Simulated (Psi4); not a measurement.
**CH2BrF (bromofluoromethane) at PBE0/cc-pVDZ**

Aim: the vertical ionisation energy of CH2BrF (bromofluoromethane) at PBE0/cc-pVDZ, from 2 runs. 

Program for the calculation: Psi4 1.11.

## Step 1: The molecule

The species is CH2BrF (5 atoms), meant as a singlet with charge 0. SMILES: `FCBr`. The shape is that of a PBE0-D4/def2-TZVP optimisation.

Bond lengths: F1–C2 1.352 Å, C2–Br3 1.935 Å, C2–H4 1.088 Å, C2–H5 1.088 Å. Angles: F1–C2–Br3 110.7°, F1–C2–H4 109.8°, F1–C2–H5 109.8°, Br3–C2–H4 106.9°, Br3–C2–H5 106.9°, H4–C2–H5 112.8°.

## Step 2: A single-point energy at PBE0/cc-pVDZ

Contents of ch2brf.py:

```python
import psi4

psi4.set_memory(1600000000)
psi4.set_num_threads(1)
psi4.set_output_file('run.log', False)

molecule = psi4.geometry("""
F
C 1 1.351623
Br 2 1.93491 1 110.6766
H 2 1.088107 1 109.75951 3 117.76107
H 2 1.088097 4 112.77145 1 -122.70657
symmetry c1
no_reorient
no_com
""")

psi4.set_options({
    'basis': 'cc-pVDZ',
    'puream': True,
    'e_convergence': 1e-09,
    'd_convergence': 1e-08,
    'scf_type': 'pk',
    'dft_radial_points': 99,
    'dft_spherical_points': 590,
})

energy_value, wavefunction = psi4.energy("pbe0", return_wfn=True)
psi4.oeprop(wavefunction, "WIBERG_LOWDIN_INDICES", "LOWDIN_CHARGES", "QUADRUPOLE", title="PBE0")
print('E =', round(energy_value, 9))
for k, v in sorted(psi4.core.scalar_variables().items()):
    print(f'{k:45s} {v:18.10f}')
```

The run is started by

```
python ch2brf.py
```

run.log, shortened:

```text
[...]
  Running in c1 symmetry.
[...]
  Nuclear repulsion =  165.599933185765821
[...]
  Multiplicity = 1
[...]
  Nalpha       = 26
  Nbeta        = 26
[...]
    Number of basis functions: 65
[...]
   @RKS iter   1: -2712.70155586815054   -1.52907e+00   9.21534e-03 DIIS/ADIIS
[...]
   @RKS iter  10: -2712.83099869228954   -3.22871e-11   6.53007e-09 DIIS
[...]
    Orbital Energies [Eh]
    ---------------------
    Doubly Occupied:
       1A   -483.284719     2A    -62.688532     3A    -56.462822
       4A    -56.459684     5A    -56.459493     6A    -24.796501
       7A    -10.368920     8A     -8.794186     9A     -6.605545
      10A     -6.593346    11A     -6.592668    12A     -2.687058
      13A     -2.683633    14A     -2.683097    15A     -2.673185
      16A     -2.673177    17A     -1.265179    18A     -0.835736
      19A     -0.699903    20A     -0.542941    21A     -0.542661
      22A     -0.496991    23A     -0.392840    24A     -0.370519
      25A     -0.308979    26A     -0.298247
[...]
  @RKS Final Energy: -2712.83099869228954
   => Energetics <=
    Nuclear Repulsion Energy =            165.5999331857658206
    One-Electron Energy =               -4103.5173369152862506
    Two-Electron Energy =                1306.2234931646191853
    DFT Exchange-Correlation Energy =     -81.1370881273880684
    Empirical Dispersion Energy =           0.0000000000000000
    VV10 Nonlocal Energy =                  0.0000000000000000
    Total Energy =                      -2712.8309986922895405
[...]
 Multipole Moments:
 ------------------------------------------------------------------------------------
     Multipole            Electronic (a.u.)      Nuclear  (a.u.)        Total (a.u.)
 ------------------------------------------------------------------------------------
 L = 1.  Multiply by 2.5417464519 to convert [e a0] to [Debye]
 Dipole X            :         -0.0000260            0.0000335            0.0000074
 Dipole Y            :         -6.0421947            6.6470540            0.6048593
 Dipole Z            :          2.2083700           -1.8518457            0.3565243
 Magnitude           :                                                    0.7021142
 L = 2.  Multiply by 1.3450342976 to convert [e a0^2] to [Debye ang]
 Quadrupole XX       :        -27.3335556            5.8645002          -21.4690555
 Quadrupole XY       :         -0.0000099           -0.0000457           -0.0000556
[...]
```

On the terminal:

```text
E = -2712.830998692
CURRENT ENERGY                                  -2712.8309986923
CURRENT REFERENCE ENERGY                        -2712.8309986923
DD SOLVATION ENERGY                                 0.0000000000
DFT FUNCTIONAL TOTAL ENERGY                     -2712.8309986923
DFT TOTAL ENERGY                                -2712.8309986923
DFT VV10 ENERGY                                     0.0000000000
DFT XC ENERGY                                     -81.1370881274
GRID ELECTRONS ALPHA                               25.9999999853
GRID ELECTRONS BETA                                25.9999999853
GRID ELECTRONS TOTAL                               51.9999999706
NUCLEAR REPULSION ENERGY                          165.5999331858
ONE-ELECTRON ENERGY                             -4103.5173369153
PCM POLARIZATION ENERGY                             0.0000000000
PE ENERGY                                           0.0000000000
SCF ITERATION ENERGY                            -2712.8309986923
SCF ITERATIONS                                     10.0000000000
SCF TOTAL ENERGY                                -2712.8309986923
TWO-ELECTRON ENERGY                              1306.2234931646
XC GRID RADIAL POINTS                              99.0000000000
XC GRID SPHERICAL POINTS                          590.0000000000
XC GRID TOTAL POINTS                           274830.0000000000
```

Run time: 20 s. Hardware: 1 thread of Intel Xeon Platinum 8375C at 2.90GHz (Ice Lake), shared host; peak memory 0.94 GiB.

## Step 3: The doublet cation: energy and gradient at UPBE0/cc-pVDZ

Contents of job.json:

```json
{
  "schema_name": "qcschema_input",
  "schema_version": 1,
  "molecule": {
    "schema_name": "qcschema_molecule",
    "schema_version": 2,
    "symbols": ["F", "C", "Br", "H", "H"],
    "geometry": [1.29805288, 2.21230237, 0.30802536, 0.28345892, -0.12604473, 0.14475302, -2.91943789, -0.02362158, -1.61609378, 1.52633179, -1.34850856, -0.94561895, -0.09391939, -0.85321135, 2.03069969],
    "molecular_charge": 1,
    "molecular_multiplicity": 2,
    "fix_symmetry": "c1",
    "fix_com": true,
    "fix_orientation": true
  },
  "driver": "gradient",
  "model": {
    "method": "pbe0",
    "basis": "cc-pVDZ"
  },
  "keywords": {
    "reference": "uks",
    "puream": true,
    "e_convergence": 1e-09,
    "d_convergence": 1e-08,
    "scf_type": "pk",
    "dft_radial_points": 99,
    "dft_spherical_points": 590,
    "maxiter": 100
  }
}
```

The run is started by

```
psi4 --qcschema job.json -n 1 --memory 1600MB
```

stdout, shortened:

```text
[...]
  Running in c1 symmetry.
[...]
  Nuclear repulsion =  165.599950205117381
[...]
  Multiplicity = 2
[...]
  Nalpha       = 26
  Nbeta        = 25
[...]
    Number of basis functions: 65
[...]
   @UKS iter   1: -2712.36957254101435   -1.19708e+00   7.39757e-03 ADIIS/DIIS
[...]
   @UKS iter  13: -2712.43155503626394    4.54747e-13   5.12609e-09 DIIS
[...]
   @S^2 Observed:                7.526121706E-01
[...]
  @UKS Final Energy: -2712.43155503626394
   => Energetics <=
    Nuclear Repulsion Energy =            165.5999502051173806
    One-Electron Energy =               -4087.2458283043215488
    Two-Electron Energy =                1290.0785447956759526
    DFT Exchange-Correlation Energy =     -80.8642217327354018
    Empirical Dispersion Energy =           0.0000000000000000
    VV10 Nonlocal Energy =                  0.0000000000000000
    Total Energy =                      -2712.4315550362639442
  UHF NO Occupations:
  HONO-2 :   24  A 1.9997331
  HONO-1 :   25  A 1.9992183
[...]
 Multipole Moments:
 ------------------------------------------------------------------------------------
     Multipole            Electronic (a.u.)      Nuclear  (a.u.)        Total (a.u.)
 ------------------------------------------------------------------------------------
 L = 1.  Multiply by 2.5417464519 to convert [e a0] to [Debye]
 Dipole X            :         85.8121477          -87.3646843           -1.5525366
 Dipole Y            :        -16.6923375           16.1259777           -0.5663598
 Dipole Z            :         51.0558696          -51.8374552           -0.7815856
 Magnitude           :                                                    1.8281163
[...]
  -Total Gradient:
     Atom            X                  Y                   Z
    ------   -----------------  -----------------  -----------------
       1        0.012703818493     0.024224455797     0.002888358761
       2       -0.018390897560    -0.050348751028    -0.001630318840
       3        0.001583110044     0.002768116799     0.000399554513
       4       -0.003900896274     0.013500456878     0.010116551538
       5        0.008016854752     0.009864784414    -0.011769128094
[...]
```

The result, in JSON:

```text
{
 "driver": "gradient",
 "model": {
  "method": "pbe0",
  "basis": "cc-pVDZ"
 },
 "success": true,
 "return_result": [0.012703818493118663, 0.024224455797092925, 0.0028883587612026015, -0.018390897559618133, -0.05034875102763834, -0.0016303188404224872, 0.001583110044143493, 0.0027681167987985253, 0.0003995545127852135, -0.003900896274340454, 0.013500456878246136, 0.010116551538301238, 0.008016854752296104, 0.009864784413687266, -0.011769128094145598],
 "properties": {
  "calcinfo_nbasis": 65,
  "calcinfo_nmo": 65,
  "calcinfo_nalpha": 26,
  "calcinfo_nbeta": 25,
  "calcinfo_natom": 5,
  "nuclear_repulsion_energy": 165.59995020511738,
  "return_energy": -2712.431555036264,
  "return_gradient": [0.012703818493118663, 0.024224455797092925, 0.0028883587612026015, -0.018390897559618133, -0.05034875102763834, -0.0016303188404224872, 0.001583110044143493, 0.0027681167987985253, 0.0003995545127852135, -0.003900896274340454, 0.013500456878246136, 0.010116551538301238, 0.008016854752296104, 0.009864784413687266, -0.011769128094145598],
  "scf_one_electron_energy": -4087.2458283043215,
  "scf_two_electron_energy": 1290.078544795676,
  "scf_xc_energy": -80.8642217327354,
  "scf_dipole_moment": [-1.5525365614572024, -0.5663597726208067, -0.7815856324575634],
  "scf_total_energy": -2712.431555036264,
  "scf_total_gradient": [0.012703818493118663, 0.024224455797092925, 0.0028883587612026015, -0.018390897559618133, -0.05034875102763834, -0.0016303188404224872, 0.001583110044143493, 0.0027681167987985253, 0.0003995545127852135, -0.003900896274340454, 0.013500456878246136, 0.010116551538301238, 0.008016854752296104, 0.009864784413687266, -0.011769128094145598],
  "scf_iterations": 13
 }
}
```

Wall time 64 s (1 thread of Intel Xeon Platinum 8375C at 2.90GHz (Ice Lake), shared host); peak memory 0.94 GiB.

## Step 4: Outcome

Level: PBE0/cc-pVDZ.

```
                                          quantity           value
                      singlet CH2BrF: total energy  -2712.83100 Eh
                     singlet CH2BrF: dipole moment          1.78 D
                       singlet CH2BrF: HOMO energy        -8.12 eV
                       singlet CH2BrF: LUMO energy         0.11 eV
                     singlet CH2BrF: HOMO–LUMO gap         8.22 eV
                      doublet cation: total energy  -2712.43156 Eh
doublet cation: HOMO energy (highest over α and β)       -16.41 eV
 doublet cation: LUMO energy (lowest over α and β)       -13.55 eV
                              doublet cation: ⟨S²⟩           0.753
          doublet cation: largest force on an atom      2.758 eV/Å
vertical ionisation energy (to the doublet cation)       10.869 eV
```

What this shows: The vertical ionisation energy comes to 10.87 eV (1049 kJ/mol). The negative HOMO energy of the first species, 8.12 eV, lies 2.75 eV below that difference.
